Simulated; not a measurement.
# CH₅FNPSSi: geometry optimisation

Aim: relax CH₅FNPSSi at this level.

Method: RKS PBE0-D4/def2-SVP; program: unnamed code.

## (1) Starting geometry

SMILES `F[SiH2]P1NCS1`, 11 atoms, charge 0, spin multiplicity 1.

Atoms are counted from 1 here; the program's logs count them from 0.

Bond lengths: F1–Si2 1.654 Å, Si2–P3 2.321 Å, Si2–H7 1.507 Å, Si2–H8 1.512 Å, P3–N4 1.774 Å, P3–S6 2.195 Å, N4–C5 1.463 Å, N4–H9 1.028 Å, C5–S6 1.866 Å, C5–H10 1.113 Å, C5–H11 1.112 Å. Angles: F1–Si2–P3 110.7°, F1–Si2–H7 109.0°, F1–Si2–H8 106.0°, P3–Si2–H7 110.8°, P3–Si2–H8 110.6°, H7–Si2–H8 109.6°, Si2–P3–N4 101.6°, Si2–P3–S6 95.1°, N4–P3–S6 78.5°, P3–N4–C5 102.0°, P3–N4–H9 119.0°, C5–N4–H9 116.0°, N4–C5–S6 98.2°, N4–C5–H10 114.8°, N4–C5–H11 113.2°, S6–C5–H10 109.2°, S6–C5–H11 110.8°, H10–C5–H11 110.0° and more.

Coordinates:

```
F    -1.6981    0.9806    0.1560
Si   -1.3403   -0.2154    1.2404
P     0.7546   -1.1148    0.8053
N     0.8831   -0.8876   -0.9496
C     1.1588    0.5458   -1.0512
S     1.7794    0.8228    0.6868
H    -1.4003    0.3529    2.6348
H    -2.4156   -1.2645    1.0738
H     0.1334   -1.2466   -1.5541
H     0.2622    1.1819   -1.2260
H     1.9479    0.7880   -1.7958
```

## (2) Relaxation

input.yaml reads:

```yaml
crystal:
  periodic: [false, false, false]
  atoms:
    - { symbol: F, position_ang: [-1.698086, 0.980579, 0.156029] }
    - { symbol: Si, position_ang: [-1.340278, -0.215379, 1.240388] }
    - { symbol: P, position_ang: [0.75463, -1.114849, 0.805255] }
    - { symbol: "N", position_ang: [0.883142, -0.887648, -0.949557] }
    - { symbol: C, position_ang: [1.158781, 0.545817, -1.051226] }
    - { symbol: S, position_ang: [1.779369, 0.82277, 0.686833] }
    - { symbol: H, position_ang: [-1.400265, 0.352918, 2.634833] }
    - { symbol: H, position_ang: [-2.415624, -1.264469, 1.073838] }
    - { symbol: H, position_ang: [0.133443, -1.246606, -1.554106] }
    - { symbol: H, position_ang: [0.262243, 1.181875, -1.225966] }
    - { symbol: H, position_ang: [1.947944, 0.787994, -1.79582] }
basis:
  gaussian: { orbitals: def2-SVP }
hamiltonian:
  xc: pbe0
  dispersion: d4
output:
  forces: true
relax:
  f_tol: 0.003
  max_steps: 120
```

Command:

```
> dft run input.yaml --threads 1 --pin off --max-ram 2560MiB --backend cpu --events-out ev --progress --plain --runs-dir out
```

What it wrote, cut to the lines that bear on the results:

```text
Warning: RAYON_NUM_THREADS=1 ignored (pool sized by the plan → 1); use --threads N
[...]
Functional definition: PBE0
[...]
1263 factors; integrals over basis functions are off by at most 3.7e-4 eV
[...]
mean field -33298.97185913 eV, -1223.7146449693 hartree, gradient 7.2e-5 eV, S^2 0.000000; 0 other end points of the search recorded, 0 dependent functions left out
[...]
reference -33298.97188581 eV, -1223.7146459496 hartree; 36, 36 occupied and 85, 85 virtual orbitals, 1263 factors
relax step   1: F+E_penalty+E_count = -33299.28859831 eV  Δ(F+E_penalty+E_count) = +0.000e0 eV  max|allowed force component| = 4.553e-1 eV/Å  Δτ_max = 0.0000 Å  (28 SCF iters, accepted)
[...]
relax step   3: F+E_penalty+E_count = -33299.31859857 eV  Δ(F+E_penalty+E_count) = -3.928e-3 eV  max|allowed force component| = 1.172e-1 eV/Å  Δτ_max = 0.0452 Å  (31 SCF iters, accepted)
[...]
relax step   5: F+E_penalty+E_count = -33299.32046165 eV  Δ(F+E_penalty+E_count) = -3.854e-4 eV  max|allowed force component| = 2.951e-2 eV/Å  Δτ_max = 0.0040 Å  (25 SCF iters, accepted)
[...]
relax step   7: F+E_penalty+E_count = -33299.32065776 eV  Δ(F+E_penalty+E_count) = -1.021e-4 eV  max|allowed force component| = 4.732e-2 eV/Å  Δτ_max = 0.0080 Å  (26 SCF iters, accepted)
[...]
relax step   9: F+E_penalty+E_count = -33299.32083970 eV  Δ(F+E_penalty+E_count) = -1.457e-5 eV  max|allowed force component| = 2.703e-3 eV/Å  Δτ_max = 0.0051 Å  (23 SCF iters, accepted)
[...]
relax step  10: F+E_penalty+E_count = -33299.32084476 eV  Δ(F+E_penalty+E_count) = -5.062e-6 eV  max|allowed force component| = 2.152e-3 eV/Å  Δτ_max = 0.0042 Å  (25 SCF iters, accepted)
1263 factors; integrals over basis functions are off by at most 3.7e-4 eV
mean field -33299.00223734 eV, -1223.7157613480 hartree, gradient 8.9e-6 eV, S^2 0.000000; 1 other end points of the search recorded, 0 dependent functions left out
[...]
reference -33299.00226390 eV, -1223.7157623239 hartree; 36, 36 occupied and 85, 85 virtual orbitals, 1263 factors
Total energy: -33299.32087132 eV, -1223.7274709306 hartree
Atom 0 at    -1.677351     0.982534     0.178804 Å, force    -0.000277     0.000053     0.000563 eV/Å
Atom 1 at    -1.333009    -0.215049     1.238572 Å, force    -0.002152    -0.000721     0.000849 eV/Å
Atom 2 at     0.744800    -1.091656     0.804361 Å, force     0.000166     0.000597     0.000844 eV/Å
Atom 3 at     0.858333    -0.873477    -0.931255 Å, force    -0.001124    -0.000973    -0.000967 eV/Å
Atom 4 at     1.150738     0.543408    -1.049375 Å, force     0.000153     0.001801    -0.001660 eV/Å
Atom 5 at     1.751155     0.825638     0.675554 Å, force     0.000299    -0.000152    -0.000368 eV/Å
Atom 6 at    -1.391250     0.330132     2.626417 Å, force     0.001037    -0.000301    -0.001923 eV/Å
Atom 7 at    -2.392588    -1.254832     1.050233 Å, force     0.000801     0.000524    -0.000339 eV/Å
Atom 8 at     0.141254    -1.250512    -1.547333 Å, force     0.000810     0.000401     0.001061 eV/Å
Atom 9 at     0.269941     1.180530    -1.242627 Å, force     0.000892    -0.000667     0.001068 eV/Å
Atom 10 at     1.943276     0.766286    -1.782849 Å, force    -0.000605    -0.000562     0.000872 eV/Å
Dipole moment:    -0.224880    -0.170896    -0.203535 e Å
```

Wall time 2.4 min (1 thread of AMD EPYC 7R43 (Zen 3), shared host); peak memory 0.32 GiB.

Relaxation path:

| step | energy from step 1 (eV) | largest force component (eV/Å) |
| --- | --- | --- |
| 1 | 0.0000 | 0.4553 |
| 2 | -0.0261 | 0.2254 |
| 3 | -0.0300 | 0.1172 |
| 4 | -0.0315 | 0.0595 |
| 5 | -0.0319 | 0.0295 |
| 6 | -0.0320 | 0.0579 |
| 7 | -0.0321 | 0.0473 |
| 8 | -0.0322 | 0.0040 |
| 9 | -0.0322 | 0.0027 |
| 10 | -0.0322 | 0.0022 |

Close pairs (by a distance rule), those that changed most:

| bond | before (Å) | after (Å) | change (Å) |
| --- | --- | --- | --- |
| P3–S6 | 2.195 | 2.169 | -0.026 |
| Si2–P3 | 2.321 | 2.297 | -0.024 |
| P3–N4 | 1.774 | 1.753 | -0.021 |
| C5–S6 | 1.866 | 1.848 | -0.018 |
| F1–Si2 | 1.654 | 1.636 | -0.018 |
| Si2–H8 | 1.512 | 1.496 | -0.015 |
| Si2–H7 | 1.507 | 1.492 | -0.015 |
| N4–C5 | 1.463 | 1.452 | -0.012 |

## (3) Summary of results

| quantity | value |
| --- | --- |
| energy gained | 0.0322 eV |
| root mean square move | 0.025 Å |
| dipole moment | 1.67 D |

**Reading.** Bond lengths: F1–Si2 1.636 Å, Si2–P3 2.297 Å, Si2–H7 1.492 Å, Si2–H8 1.496 Å, P3–N4 1.753 Å, P3–S6 2.169 Å, N4–C5 1.452 Å, N4–H9 1.018 Å, C5–S6 1.848 Å, C5–H10 1.104 Å, C5–H11 1.103 Å. Angles: F1–Si2–P3 110.3°, F1–Si2–H7 109.1°, F1–Si2–H8 106.1°, P3–Si2–H7 110.5°, P3–Si2–H8 110.6°, H7–Si2–H8 110.1°, Si2–P3–N4 101.4°, Si2–P3–S6 95.4°, N4–P3–S6 78.5°, P3–N4–C5 102.4°, P3–N4–H9 120.5°, C5–N4–H9 117.0°, N4–C5–S6 98.0°, N4–C5–H10 114.6°, N4–C5–H11 113.3°, S6–C5–H10 109.5°, S6–C5–H11 110.9°, H10–C5–H11 109.9° and more. No frequencies were computed here.
